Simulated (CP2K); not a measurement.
# PM6 run of CH6FGeNO (SMILES N[C](O)(F)[GeH3])

What is the energy change on altering one bond length of CH6FGeNO at PM6? 

The results are computed with CP2K 2026.2.

4 further runs of the same task are left out: 1 that didn't finish, 3 set aside as unsound or not needed.

## Step 1: The molecule

CH6FGeNO: 11 atoms, total charge 0, spin state singlet. SMILES: `N[C](O)(F)[GeH3]`. The shape comes from a force field and isn't a relaxed structure. This is one conformer, not always the lowest.

Bond lengths: N1–C2 1.401 Å, C2–O3 1.384 Å, C2–F4 1.402 Å, C2–Ge5 1.949 Å, N1–H6 1.021 Å, N1–H7 1.073 Å, O3–H8 0.951 Å, Ge5–H9 1.608 Å, Ge5–H10 1.552 Å, Ge5–H11 1.520 Å. Some angles: N1–C2–O3 108.8°, N1–C2–F4 112.1°, N1–C2–Ge5 110.7°, O3–C2–F4 109.9°, O3–C2–Ge5 110.0°, F4–C2–Ge5 105.4°, C2–N1–H6 113.8°, C2–N1–H7 109.4°, C2–O3–H8 108.9°, C2–Ge5–H9 108.7°.

## Step 2: A single-point energy at PM6

run.inp

```
&GLOBAL
   PROJECT_NAME run
   RUN_TYPE ENERGY
   PRINT_LEVEL MEDIUM
&END GLOBAL

&FORCE_EVAL
   METHOD Quickstep
   &DFT
      &QS
         METHOD PM6
         EPS_DEFAULT 1.0E-10
         &SE
            &COULOMB
               CUTOFF [angstrom] 50
               RC_RANGE [angstrom] 0
            &END COULOMB
            &EXCHANGE
               CUTOFF [angstrom] 50
               RC_RANGE [angstrom] 0
            &END EXCHANGE
         &END SE
      &END QS
      ! isolated system
      &POISSON
         PERIODIC NONE
         POISSON_SOLVER ANALYTIC
      &END POISSON
      &SCF
         SCF_GUESS ATOMIC
         EPS_SCF 1.0E-07
         MAX_SCF 80
         ADDED_MOS 2
         &DIAGONALIZATION
            ALGORITHM STANDARD
         &END DIAGONALIZATION
         &MIXING
            METHOD DIRECT_P_MIXING
            ALPHA 0.4
         &END MIXING
      &END SCF
      ! extra output
      &PRINT
         &MOMENTS
            PERIODIC F
            REFERENCE COM
            MAX_MOMENT 1
         &END MOMENTS
         &MO ON
            ENERGIES T
            OCCUPATION_NUMBERS T
            NDIGITS 6
            &EACH
               QS_SCF 0
            &END EACH
            ADD_LAST NUMERIC
         &END MO
         &HIRSHFELD OFF
         &END HIRSHFELD
      &END PRINT
   &END DFT
   ! structure
   &SUBSYS
      &CELL
         ABC 20.5 20.1 18.9
         PERIODIC NONE
      &END CELL
      &COORD
         UNIT bohr
         N     -2.6764191    -0.4588255    -0.4059132
         C     -0.0897620    -0.9713192    -0.1797130
         O      0.3607487    -1.9980074     2.1841455
         F      0.7664729    -2.6291760    -2.0615022
         Ge     1.8891592     2.1040211    -0.6143500
         H     -3.7909796    -2.0327784    -0.3382610
         H     -3.2677144     0.7222533     1.1327018
         H     -0.2764669    -3.6777850     2.2202392
         H      1.1336467     4.0670686     1.5786772
         H      4.7407559     1.4928836    -0.2976319
         H      1.3343356     3.2739505    -3.1792752
      &END COORD
      &TOPOLOGY
         &CENTER_COORDINATES
         &END CENTER_COORDINATES
      &END TOPOLOGY
   &END SUBSYS
&END FORCE_EVAL
```

Started as:

```bash
$ OMP_NUM_THREADS=1 cp2k.psmp -i run.inp -o run.out
```

What it wrote:

```text
CP2K| version string:                                       CP2K version 2026.2
[...]
 GLOBAL| Method name                                                        CP2K
[...]
 GLOBAL| Run type                                                         ENERGY
[...]
                             - Atoms:                                         11
[...]
                             - Spherical basis functions:                     26
[...]
 Number of electrons:                                                         32
[...]
     1 P_Mix/Diag. 0.40E+00    0.0     0.81116601       -38.2526967566 -3.83E+01
[...]
    19 DIIS/Diag.  0.57E-07    0.0     0.00000006       -45.0579337605 -1.28E-13
  *** SCF run converged in    19 steps ***
  Core-core repulsion energy [eV]:                           2534.28879626195112
  Core Hamiltonian energy [eV]:                             -2026.65012076466883
  Two-electron integral energy [eV]:                        -3467.45481367609409
  Electronic energy [eV]:                                   -3760.37752760271633
  Total energy [eV]:                                        -1226.08873134076475
  Atomic reference energy [eV]:                              1222.74190372346175
  Heat of formation [kcal/mol]:                               -77.17968446886670
[...]
 SE_DIPOLE| Moment [Debye]          0.98876423      -0.52179061      -1.39948973
 SE_DIPOLE| Derivative [a.u.]       0.00000000       0.00000000       0.00000000
 ENERGY| Total FORCE_EVAL ( QS ) energy [hartree]            -45.057933760518821
[...]
```

Wall time 0.44 s (1 thread of Arm Neoverse N1, shared host); peak memory 0.13 GiB.

## Step 3: The distorted shape

mol.inp

```
&GLOBAL
 PROJECT mol
 RUN_TYPE ENERGY
 PRINT_LEVEL MEDIUM
&END GLOBAL

&FORCE_EVAL
 METHOD QUICKSTEP
 &DFT
  CHARGE 0
  MULTIPLICITY 1
  &QS
   METHOD PM6
   EPS_DEFAULT 1.0E-10
   &SE
    &COULOMB
     CUTOFF [angstrom] 50
     RC_RANGE [angstrom] 0
    &END COULOMB
    &EXCHANGE
     CUTOFF [angstrom] 50
     RC_RANGE [angstrom] 0
    &END EXCHANGE
   &END SE
  &END QS
  &POISSON
   PERIODIC NONE
   POISSON_SOLVER ANALYTIC
  &END POISSON
  &SCF
   SCF_GUESS ATOMIC
   EPS_SCF 1.0E-07
   MAX_SCF 80
   ADDED_MOS 2
   &DIAGONALIZATION
    ALGORITHM STANDARD
   &END DIAGONALIZATION
   &MIXING
    METHOD DIRECT_P_MIXING
    ALPHA 0.4
   &END MIXING
  &END SCF
  &PRINT
   &MOMENTS
    PERIODIC F
    REFERENCE COM
    MAX_MOMENT 1
   &END MOMENTS
   &MO ON
    ENERGIES T
    OCCUPATION_NUMBERS T
    NDIGITS 6
    &EACH
     QS_SCF 0
    &END EACH
    ADD_LAST NUMERIC
   &END MO
   &HIRSHFELD OFF
   &END HIRSHFELD
  &END PRINT
 &END DFT
 &SUBSYS
  &CELL
   ABC [angstrom] 20.5 20.2 19.1
   PERIODIC NONE
  &END CELL
  &COORD
   UNIT bohr
   N     -2.7665326    -0.2534614    -0.8787434
   C     -0.1798755    -0.7659551    -0.6525432
   O      0.3607487    -1.9980074     2.1841455
   F      0.6763594    -2.4238119    -2.5343325
   Ge     1.7990457     2.3093852    -1.0871802
   H     -3.8810931    -1.8274143    -0.8110912
   H     -3.3578279     0.9276174     0.6598716
   H     -0.2764669    -3.6777850     2.2202392
   H      1.0435332     4.2724327     1.1058469
   H      4.6506424     1.6982477    -0.7704621
   H      1.2442221     3.4793146    -3.6521055
  &END COORD
  &TOPOLOGY
   &CENTER_COORDINATES
   &END CENTER_COORDINATES
  &END TOPOLOGY
 &END SUBSYS
&END FORCE_EVAL
```

Started as:

```bash
$ OMP_NUM_THREADS=1 cp2k.psmp -i mol.inp -o mol.out
```

What it wrote:

```text
CP2K| version string:                                       CP2K version 2026.2
[...]
 GLOBAL| Method name                                                        CP2K
[...]
 GLOBAL| Run type                                                         ENERGY
[...]
                             - Atoms:                                         11
[...]
                             - Spherical basis functions:                     26
[...]
 Number of electrons:                                                         32
[...]
     1 P_Mix/Diag. 0.40E+00    0.0     0.81149490       -38.4181662358 -3.84E+01
[...]
    20 DIIS/Diag.  0.23E-07    0.0     0.00000004       -45.0374961266 -1.14E-13
  *** SCF run converged in    20 steps ***
  Core-core repulsion energy [eV]:                           2457.69764066686230
  Core Hamiltonian energy [eV]:                             -2023.50642475711447
  Two-electron integral energy [eV]:                        -3319.44762189982976
  Electronic energy [eV]:                                   -3683.23023570702935
  Total energy [eV]:                                        -1225.53259504016705
  Atomic reference energy [eV]:                              1222.74190372346175
  Heat of formation [kcal/mol]:                               -64.35487569177073
[...]
 SE_DIPOLE| Moment [Debye]          1.42161129      -1.14773975      -0.09323377
 SE_DIPOLE| Derivative [a.u.]       0.00000000       0.00000000       0.00000000
 ENERGY| Total FORCE_EVAL ( QS ) energy [hartree]            -45.037496126639951
[...]
```

Run time: 0.44 s. Hardware: 1 thread of Arm Neoverse N1, shared host; peak memory 0.13 GiB.

## Step 4: Summary of results

At PM6:

| quantity | value |
| --- | --- |
| first shape: total energy | -45.05793 Eh |
| first shape: dipole moment | 1.79 D |
| first shape: HOMO energy | -10.39 eV |
| first shape: LUMO energy | 0.32 eV |
| first shape: HOMO–LUMO gap | 10.70 eV |
| first shape: heat of formation | -77.2 kcal/mol |
| distorted shape: total energy | -45.03750 Eh |
| distorted shape: dipole moment | 1.83 D |
| distorted shape: HOMO energy | -10.59 eV |
| distorted shape: LUMO energy | 0.09 eV |
| distorted shape: HOMO–LUMO gap | 10.69 eV |
| distorted shape: heat of formation | -64.4 kcal/mol |
| energy change with the C2–O3 bond stretched from 1.384 to 1.661 Å | 0.556 eV |

**Reading.** With the C2–O3 bond stretched from 1.384 to 1.661 Å the energy rises by 0.56 eV (53.7 kJ/mol). The first shape isn't relaxed at this level, so the change isn't measured from a minimum.
